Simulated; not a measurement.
# C₂HClF₂ with the probe Ag+: a probe moved round a molecule

Aim: map the energy of C₂HClF₂ (SMILES FC=C(F)Cl) with the probe Ag+ over two coordinates, and find its wells, ridges and stiffness.

Method: RKS PBE0-D4/def2-SVP; program: unnamed code.

## (1) The starting structure

SMILES `FC=C(F)Cl`, 6 atoms, charge 0, spin multiplicity 1.

Atoms are counted from 1 here; the program's logs count them from 0.

Bond lengths: F1–C2 1.336 Å, C2–C3 1.347 Å, C2–H6 1.101 Å, C3–F4 1.334 Å, C3–Cl5 1.720 Å. Angles: F1–C2–C3 122.0°, F1–C2–H6 116.0°, C3–C2–H6 122.0°, C2–C3–F4 120.9°, C2–C3–Cl5 124.0°, F4–C3–Cl5 115.1°.

As a file:

```
F    -1.52431    0.89929   -0.18170
C    -0.53653    0.25384    0.44434
C     0.51653   -0.25877   -0.22123
F     1.49071   -0.89933    0.42673
Cl    0.72267   -0.15197   -1.92525
H    -0.63417    0.16562    1.53720
```

This geometry comes from a loose relaxation at PBE in a small basis, which is not shown.

## (2) Geometry optimisation

Input file input.yaml:

```yaml
crystal:
  periodic: [false, false, false]
  atoms:
    - { symbol: F, position_ang: [-1.524306, 0.899293, -0.181699] }
    - { symbol: C, position_ang: [-0.536534, 0.253845, 0.444339] }
    - { symbol: C, position_ang: [0.516529, -0.258767, -0.221227] }
    - { symbol: F, position_ang: [1.49071, -0.899326, 0.426729] }
    - { symbol: Cl, position_ang: [0.722674, -0.151969, -1.925247] }
    - { symbol: H, position_ang: [-0.634172, 0.165624, 1.537204] }
basis:
  gaussian: { orbitals: def2-SVP }
hamiltonian:
  xc: pbe0
  dispersion: d4
output:
  forces: true
relax:
  f_tol: 0.003
  max_steps: 120
```

Launch:

```bash
$ dft run input.yaml --threads 1 --pin off --max-ram 2560MiB --backend cpu --events-out ev --progress --plain --runs-dir out
```

What it wrote:

```text
Warning: RAYON_NUM_THREADS=1 ignored (pool sized by the plan → 1); use --threads N
The last accepted step is kept in <dir> (removed where the run ends without a failure and the disk answers)
Engine: dft, aarch64-unknown-linux-gnu
Functional definition: PBE0
  parameter a = 0.25
  parameter kappa = 0.804
  parameter beta = 0.06672455060314922
  exchange = (1 - a)*pbe_x(kappa = kappa, mu = beta*pi^2/3) + a*exact_x
  correlation = pbe_c(beta = beta)
841 factors; integrals over basis functions are off by at most 4.3e-4 eV
mean field evaluation 1: about -20022.2595 eV, gradient 2.7e1 eV
mean field evaluation 2: about -20021.7311 eV, gradient 3.1e1 eV
mean field evaluation 4: about -20023.7457 eV, gradient 2.2e0 eV
mean field evaluation 8: about -20023.8005 eV, gradient 1.4e-1 eV
mean field evaluation 16: about -20023.8005 eV, gradient 3.7e-5 eV
mean field -20023.80050837 eV, -735.8610960632 hartree, gradient 3.7e-5 eV, S^2 0.000000; 0 other end points of the search recorded, 0 dependent functions left out
the calculation of the forces begins
reference -20023.80052324 eV, -735.8610966096 hartree; 24, 24 occupied and 55, 55 virtual orbitals, 841 factors
relax step   1: F+E_penalty+E_count = -20023.89501549 eV  Δ(F+E_penalty+E_count) = +0.000e0 eV  max|allowed force component| = 5.472e-1 eV/Å  Δτ_max = 0.0000 Å  (27 SCF iters, accepted)
these checks for a lower state are left out or cut short: starts, cluster_reference, orbital_swaps, neighbouring_geometries, increment
841 factors; integrals over basis functions are off by at most 4.1e-4 eV
mean field -20023.82047769 eV, -735.8618299219 hartree, gradient 6.1e-6 eV, S^2 0.000000; 0 other end points of the search recorded, 0 dependent functions left out
the calculation of the forces begins
reference -20023.82049252 eV, -735.8618304671 hartree; 24, 24 occupied and 55, 55 virtual orbitals, 841 factors
relax step   2: F+E_penalty+E_count = -20023.91529307 eV  Δ(F+E_penalty+E_count) = -2.028e-2 eV  max|allowed force component| = 2.157e-1 eV/Å  Δτ_max = 0.0146 Å  (32 SCF iters, accepted)
these checks for a lower state are left out or cut short: starts, cluster_reference, orbital_swaps, neighbouring_geometries, increment
841 factors; integrals over basis functions are off by at most 4.0e-4 eV
mean field -20023.82252576 eV, -735.8619051872 hartree, gradient 6.0e-6 eV, S^2 0.000000; 0 other end points of the search recorded, 0 dependent functions left out
the calculation of the forces begins
reference -20023.82254058 eV, -735.8619057318 hartree; 24, 24 occupied and 55, 55 virtual orbitals, 841 factors
relax step   3: F+E_penalty+E_count = -20023.91746624 eV  Δ(F+E_penalty+E_count) = -2.173e-3 eV  max|allowed force component| = 2.691e-2 eV/Å  Δτ_max = 0.0062 Å  (32 SCF iters, accepted)
these checks for a lower state are left out or cut short: starts, cluster_reference, orbital_swaps, neighbouring_geometries, increment
841 factors; integrals over basis functions are off by at most 4.0e-4 eV
mean field evaluation 32: about -20023.8225 eV, gradient 5.6e-2 eV
mean field -20023.82254786 eV, -735.8619059994 hartree, gradient 5.5e-5 eV, S^2 0.000000; 0 other end points of the search recorded, 0 dependent functions left out
the calculation of the forces begins
reference -20023.82256268 eV, -735.8619065440 hartree; 24, 24 occupied and 55, 55 virtual orbitals, 841 factors
relax step   4: F+E_penalty+E_count = -20023.91749181 eV  Δ(F+E_penalty+E_count) = -2.557e-5 eV  max|allowed force component| = 7.387e-3 eV/Å  Δτ_max = 0.0007 Å  (20 SCF iters, accepted)
these checks for a lower state are left out or cut short: starts, cluster_reference, orbital_swaps, neighbouring_geometries, increment
841 factors; integrals over basis functions are off by at most 4.0e-4 eV
mean field -20023.82255376 eV, -735.8619062164 hartree, gradient 2.3e-5 eV, S^2 0.000000; 0 other end points of the search recorded, 0 dependent functions left out
the calculation of the forces begins
reference -20023.82256858 eV, -735.8619067609 hartree; 24, 24 occupied and 55, 55 virtual orbitals, 841 factors
relax step   5: F+E_penalty+E_count = -20023.91749433 eV  Δ(F+E_penalty+E_count) = -2.525e-6 eV  max|allowed force component| = 6.103e-3 eV/Å  Δτ_max = 0.0005 Å  (20 SCF iters, accepted)
these checks for a lower state are left out or cut short: starts, cluster_reference, orbital_swaps, neighbouring_geometries, increment
841 factors; integrals over basis functions are off by at most 4.0e-4 eV
mean field -20023.82255398 eV, -735.8619062242 hartree, gradient 3.3e-5 eV, S^2 0.000000; 0 other end points of the search recorded, 0 dependent functions left out
the calculation of the forces begins
reference -20023.82256879 eV, -735.8619067687 hartree; 24, 24 occupied and 55, 55 virtual orbitals, 841 factors
relax step   6: F+E_penalty+E_count = -20023.91749569 eV  Δ(F+E_penalty+E_count) = -1.359e-6 eV  max|allowed force component| = 1.561e-3 eV/Å  Δτ_max = 0.0004 Å  (18 SCF iters, accepted)
841 factors; integrals over basis functions are off by at most 4.0e-4 eV
mean field -20023.82255398 eV, -735.8619062242 hartree, gradient 3.3e-5 eV, S^2 0.000000; 1 other end points of the search recorded, 0 dependent functions left out
the calculation of the forces begins
reference -20023.82256879 eV, -735.8619067687 hartree; 24, 24 occupied and 55, 55 virtual orbitals, 841 factors
Total energy: -20023.91751051 eV, -735.8653958125 hartree
Atom 0 at    -1.508223     0.889878    -0.179933 Å, force    -0.000994     0.000570    -0.000120 eV/Å
Atom 1 at    -0.531359     0.251355     0.440852 Å, force     0.001561    -0.000864     0.000081 eV/Å
Atom 2 at     0.510024    -0.255361    -0.218976 Å, force     0.000597    -0.000307    -0.000209 eV/Å
Atom 3 at     1.474041    -0.889142     0.421448 Å, force    -0.000627     0.000365    -0.000105 eV/Å
Atom 4 at     0.718086    -0.151576    -1.908258 Å, force    -0.000129     0.000024     0.000328 eV/Å
Atom 5 at    -0.627668     0.163546     1.524965 Å, force    -0.000408     0.000212     0.000026 eV/Å
Dipole moment:    -0.022053    -0.012131     0.187645 e Å
```

Run time: 17 s. Hardware: 1 thread of Arm Neoverse V2, shared host; peak memory 0.15 GiB.

Along the way:

| step | energy from step 1 (eV) | largest force component (eV/Å) |
| --- | --- | --- |
| 1 | 0.0000 | 0.5472 |
| 2 | -0.0203 | 0.2157 |
| 3 | -0.0225 | 0.0269 |
| 4 | -0.0225 | 0.0074 |
| 5 | -0.0225 | 0.0061 |
| 6 | -0.0225 | 0.0016 |

Distances of close pairs at the start and the end, largest changes first:

| bond | before (Å) | after (Å) | change (Å) |
| --- | --- | --- | --- |
| C3–Cl5 | 1.720 | 1.705 | -0.015 |
| C3–F4 | 1.334 | 1.320 | -0.014 |
| C2–C3 | 1.347 | 1.333 | -0.014 |
| F1–C2 | 1.336 | 1.322 | -0.014 |
| C2–H6 | 1.101 | 1.092 | -0.009 |

## (3) Reference: Ag+ by itself, as typed

Input file input.yaml:

```yaml
crystal:
  periodic: [false, false, false]
  atoms:
    - { symbol: Ag, position_ang: [0.0, 0.0, 0.0] }
total_charge: 1
basis:
  gaussian: { orbitals: def2-SVP }
hamiltonian:
  xc: pbe0
```

Launch:

```bash
$ dft run input.yaml --threads 1 --pin off --max-ram 2560MiB --backend cpu --events-out ev --progress --plain --runs-dir out
```

What it wrote:

```text
Warning: RAYON_NUM_THREADS=1 ignored (pool sized by the plan → 1); use --threads N
[... 7 set-up lines as earlier in the session ...]
225 factors; integrals over basis functions are off by at most 2.4e-4 eV
mean field evaluation 1: about -3984.4863 eV, gradient 4.9e1 eV
mean field evaluation 2: about -3983.0975 eV, gradient 6.4e1 eV
mean field evaluation 4: about -3990.5159 eV, gradient 2.7e-1 eV
mean field evaluation 8: about -3990.5161 eV, gradient 3.8e-4 eV
mean field -3990.51614238 eV, -146.6487633636 hartree, gradient 1.6e-5 eV, S^2 0.000000; 0 other end points of the search recorded, 0 dependent functions left out
reference -3990.51615187 eV, -146.6487637122 hartree; 9, 9 occupied and 22, 22 virtual orbitals, 225 factors
Total energy: -3990.51615187 eV, -146.6487637122 hartree
```

It took 0.37 s on 1 thread of Arm Neoverse V2, shared host; peak memory 0.068 GiB.

## (4) Plan of the scan

The probe is moved over the molecule's main plane (x and y are the axes of that plane, centred on the molecule).

First coordinate, x of the probe's Ag atom: 15 values from −5.46 Å. Second coordinate, y of the probe's Ag atom: 13 values from −4.68 Å.

Nothing else is relaxed (molecule and probe rigid). Energies count from molecule and probe far apart, each relaxed in its own basis (no counterpoise correction). Points are written as (first, second).

The probe Ag+ moves over a plane: the molecule's main plane. The molecule is turned into the frame of its main axes, as the inputs below show.

Of the runs on the grid, 3 are shown in the steps below; the others differ only in the two coordinates.

## (5) Grid point (1.56 Å, −3.12 Å)

Input file input.yaml:

```yaml
crystal:
  periodic: [false, false, false]
  atoms:
    - { symbol: F, position_ang: [1.878093, -0.156944, 1.0e-06] }
    - { symbol: C, position_ang: [0.813089, 0.626072, -1.0e-06] }
    - { symbol: C, position_ang: [-0.424749, 0.131733, -1.0e-06] }
    - { symbol: F, position_ang: [-1.473589, 0.932411, 1.0e-06] }
    - { symbol: Cl, position_ang: [-0.792844, -1.533271, 0.0] }
    - { symbol: H, position_ang: [1.006913, 1.70065, 6.0e-06] }
    - { symbol: Ag, position_ang: [1.56, -3.12, 0.0] }
total_charge: 1
basis:
  gaussian: { orbitals: def2-SVP }
hamiltonian:
  xc: pbe0
  dispersion: d4
output:
  forces: true
```

Launch:

```bash
$ dft run input.yaml --threads 1 --pin off --max-ram 2560MiB --backend cpu --events-out ev --progress --plain --runs-dir out
```

What it wrote:

```text
Warning: RAYON_NUM_THREADS=1 ignored (pool sized by the plan → 1); use --threads N
[... 7 set-up lines as earlier in the session ...]
1093 factors; integrals over basis functions are off by at most 1.7e-3 eV
mean field evaluation 1: about -24008.8301 eV, gradient 5.6e1 eV
mean field evaluation 2: about -24007.4765 eV, gradient 6.4e1 eV
mean field evaluation 4: about -24015.0548 eV, gradient 3.6e0 eV
mean field evaluation 8: about -24015.3166 eV, gradient 2.4e-1 eV
mean field evaluation 16: about -24015.3168 eV, gradient 6.9e-5 eV
mean field -24015.31676632 eV, -882.5466129958 hartree, gradient 2.2e-5 eV, S^2 0.000000; 0 other end points of the search recorded, 0 dependent functions left out
the calculation of the forces begins
reference -24015.31680653 eV, -882.5466144737 hartree; 33, 33 occupied and 77, 77 virtual orbitals, 1093 factors
Total energy: -24015.47927823 eV, -882.5525851983 hartree
Atom 0 at     1.878093    -0.156944     0.000001 Å, force     0.294084    -0.546550    -0.000008 eV/Å
Atom 1 at     0.813089     0.626072    -0.000001 Å, force    -0.433822     0.226092     0.000027 eV/Å
Atom 2 at    -0.424749     0.131733    -0.000001 Å, force     0.049578     1.436496     0.000005 eV/Å
Atom 3 at    -1.473589     0.932411     0.000001 Å, force     0.442991    -0.735457    -0.000005 eV/Å
Atom 4 at    -0.792844    -1.533271     0.000000 Å, force    -0.096456    -0.911628    -0.000005 eV/Å
Atom 5 at     1.006913     1.700650     0.000006 Å, force     0.027995    -0.004296    -0.000014 eV/Å
Atom 6 at     1.560000    -3.120000     0.000000 Å, force    -0.284371     0.535343     0.000000 eV/Å
Dipole moment:     0.582764    -0.683252     0.000001 e Å
```

Run time: 6.3 s. Hardware: 1 thread of Arm Neoverse V2, shared host; peak memory 0.24 GiB.

On the map this point reads −101 kJ/mol.

[end of part 1 of 2]
